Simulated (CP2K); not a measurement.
# GFN2-xTB run of GeH4O2 (SMILES [OH][GeH2][OH])

Aim: the energy change on altering one bond length of GeH4O2 at GFN2-xTB, from 2 runs. 

The results are computed with CP2K 2026.2.

10 further runs of the same task are left out: 3 that didn't finish, 7 set aside as unsound or not needed.

## 1. The molecule

The species is GeH4O2 (7 atoms), meant as a singlet with charge 0. SMILES: `[OH][GeH2][OH]`. Geometry: relaxed at PBE0-D4/def2-TZVP. This is one conformer, not always the lowest.

Bond lengths: O1–Ge2 1.776 Å, Ge2–O3 1.773 Å, O1–H4 0.959 Å, Ge2–H5 1.543 Å, Ge2–H6 1.525 Å, O3–H7 0.959 Å. Angles: O1–Ge2–O3 110.8°, O1–Ge2–H5 108.6°, O1–Ge2–H6 106.6°, O3–Ge2–H5 109.7°, O3–Ge2–H6 104.9°, Ge2–O1–H4 113.3°, Ge2–O3–H7 113.6°, H5–Ge2–H6 116.1°.

## 2. The energy at GFN2-xTB

mol.inp

```
&FORCE_EVAL
  METHOD Quickstep
  &DFT
    CHARGE 0
    MULTIPLICITY 1
    &QS
      METHOD XTB
      EPS_DEFAULT 1.0E-10
      &XTB
        GFN_TYPE TBLITE
        &TBLITE
          METHOD GFN2
        &END TBLITE
        CHECK_ATOMIC_CHARGES F
      &END XTB
    &END QS
    ! cluster boundary conditions
    &POISSON
      PERIODIC NONE
      POISSON_SOLVER ANALYTIC
    &END POISSON
    &SCF
      SCF_GUESS ATOMIC
      EPS_SCF 1.0E-07
      MAX_SCF 150
      ADDED_MOS 8
      &DIAGONALIZATION
        ALGORITHM STANDARD
      &END DIAGONALIZATION
      &MIXING
        METHOD DIRECT_P_MIXING
        ALPHA 0.4
      &END MIXING
      &SMEAR ON
        METHOD FERMI_DIRAC
        ELECTRONIC_TEMPERATURE [K] 300
      &END SMEAR
    &END SCF
    ! extra output
    &PRINT
      &MOMENTS
        PERIODIC F
        REFERENCE COM
        MAX_MOMENT 1
      &END MOMENTS
      &MO ON
        ENERGIES T
        OCCUPATION_NUMBERS T
        NDIGITS 6
        &EACH
          QS_SCF 0
        &END EACH
        ADD_LAST NUMERIC
      &END MO
      &HIRSHFELD OFF
      &END HIRSHFELD
    &END PRINT
  &END DFT
  &SUBSYS
    &CELL
      ABC [angstrom] 19.3 18.6 18.9
      PERIODIC NONE
    &END CELL
    &COORD
      O      8.163350     8.721350     8.968500
      Ge     9.678150     9.514350     9.447700
      O     11.002050     8.338450     9.543000
      H      8.019750     8.718650     8.020300
      H     10.018050    10.597850     8.403300
      H      9.482150    10.000450    10.879700
      H     11.280250     8.002150     8.688600
    &END COORD
  &END SUBSYS
&END FORCE_EVAL
&GLOBAL
  PROJECT mol
  RUN_TYPE ENERGY
  PRINT_LEVEL MEDIUM
&END GLOBAL
```

Run with:

```bash
$ OMP_NUM_THREADS=1 cp2k.psmp -i mol.inp > mol.out 2>&1
```

Output, shortened:

```text
CP2K| version string:                                       CP2K version 2026.2
[...]
 GLOBAL| Method name                                                        CP2K
[...]
 GLOBAL| Run type                                                         ENERGY
[...]
                             - Atoms:                                          7
[...]
                             - Spherical basis functions:                     21
[...]
 Number of electrons:                                                         20
[...]
  *** SCF run converged in    17 steps ***
[...]
  Fermi energy:                                                -0.15769121573914
[...]
 TB_DIPOLE| Moment [Debye]          0.31962917       0.85533143      -2.15015168
 TB_DIPOLE| Derivative [a.u.]       0.00000000       0.00000000       0.00000000
[...]
 ENERGY| Total FORCE_EVAL ( QS ) energy [hartree]            -12.137713473334497
[...]
```

Run time: 0.3 s. Hardware: 1 thread of Arm Neoverse V1, shared host.

## 3. The distorted shape, same level

job.inp

```
&FORCE_EVAL
   METHOD Quickstep
   &DFT
      CHARGE 0
      MULTIPLICITY 1
      # Quickstep
      &QS
         METHOD XTB
         EPS_DEFAULT 1.0E-10
         &XTB
            GFN_TYPE TBLITE
            &TBLITE
               METHOD GFN2
            &END TBLITE
            CHECK_ATOMIC_CHARGES F
         &END XTB
      &END QS
      &POISSON
         PERIODIC NONE
         POISSON_SOLVER ANALYTIC
      &END POISSON
      &SCF
         SCF_GUESS ATOMIC
         EPS_SCF 1.0E-07
         MAX_SCF 150
         ADDED_MOS 8
         &DIAGONALIZATION
            ALGORITHM STANDARD
         &END DIAGONALIZATION
         &MIXING
            METHOD DIRECT_P_MIXING
            ALPHA 0.4
         &END MIXING
         &SMEAR ON
            METHOD FERMI_DIRAC
            ELECTRONIC_TEMPERATURE [K] 300
         &END SMEAR
      &END SCF
      &PRINT
         &MOMENTS
            PERIODIC F
            REFERENCE COM
            MAX_MOMENT 1
         &END MOMENTS
         &MO ON
            ENERGIES T
            OCCUPATION_NUMBERS T
            NDIGITS 6
            &EACH
               QS_SCF 0
            &END EACH
            ADD_LAST NUMERIC
         &END MO
         &HIRSHFELD OFF
         &END HIRSHFELD
      &END PRINT
   &END DFT
   # atoms, cell and kinds
   &SUBSYS
      &CELL
         ABC [angstrom] 19.4 18.6 19.6
         PERIODIC NONE
      &END CELL
      &COORD
         O      8.270788     8.721350     9.697766
         Ge     9.785588     9.514350    10.176966
         O     11.109488     8.338450    10.272266
         H      8.012312     8.716490     7.991034
         H     10.125488    10.597850     9.132566
         H      9.589588    10.000450    11.608966
         H     11.387688     8.002150     9.417866
      &END COORD
   &END SUBSYS
&END FORCE_EVAL

&GLOBAL
   PROJECT_NAME job
   RUN_TYPE ENERGY
   PRINT_LEVEL MEDIUM
&END GLOBAL
```

Run with:

```bash
$ OMP_NUM_THREADS=1 cp2k.psmp -i job.inp > job.out 2>&1
```

Output, shortened:

```text
CP2K| version string:                                       CP2K version 2026.2
[...]
 GLOBAL| Method name                                                        CP2K
[...]
 GLOBAL| Run type                                                         ENERGY
[...]
                             - Atoms:                                          7
[...]
                             - Spherical basis functions:                     21
[...]
 Number of electrons:                                                         20
[...]
  *** SCF run converged in    22 steps ***
[...]
  Fermi energy:                                                -0.38466069358459
[...]
 TB_DIPOLE| Moment [Debye]         -0.22996167       0.76997874      -2.88324534
 TB_DIPOLE| Derivative [a.u.]       0.00000000       0.00000000       0.00000000
[...]
 ENERGY| Total FORCE_EVAL ( QS ) energy [hartree]            -12.017419102852269
[...]
```

Wall time 0.31 s (1 thread of Arm Neoverse V1, shared host).

## 4. What came out

At GFN2-xTB:

```
                                                         quantity         value
                                        first shape: total energy  -12.13771 Eh
           first shape: dipole moment (from atomic charges alone)        2.34 D
                                         first shape: HOMO energy     -11.91 eV
                                         first shape: LUMO energy      -3.40 eV
                                       first shape: HOMO–LUMO gap       8.51 eV
                                   first shape: dispersion energy  -6.54 kJ/mol
                                    distorted shape: total energy  -12.01742 Eh
       distorted shape: dipole moment (from atomic charges alone)        2.99 D
                                     distorted shape: HOMO energy     -11.72 eV
                                     distorted shape: LUMO energy      -9.57 eV
                                   distorted shape: HOMO–LUMO gap       2.15 eV
                               distorted shape: dispersion energy  -6.85 kJ/mol
energy change with the O1–H4 bond stretched from 0.959 to 1.726 Å      3.273 eV
```

What this shows: One bond (distorted shape) is far stretched, which a spin-restricted single reference describes badly. With the O1–H4 bond stretched from 0.959 to 1.726 Å the energy rises by 3.27 eV (316 kJ/mol). The first shape isn't relaxed at this level, so the change isn't measured from a minimum. A restricted reference can't describe the breaking bond well at this length. The dipole (first shape) comes from point charges on the atoms alone, without atomic dipoles, so it is partial. The dipole (distorted shape) comes from point charges on the atoms alone, without atomic dipoles, so it is partial.
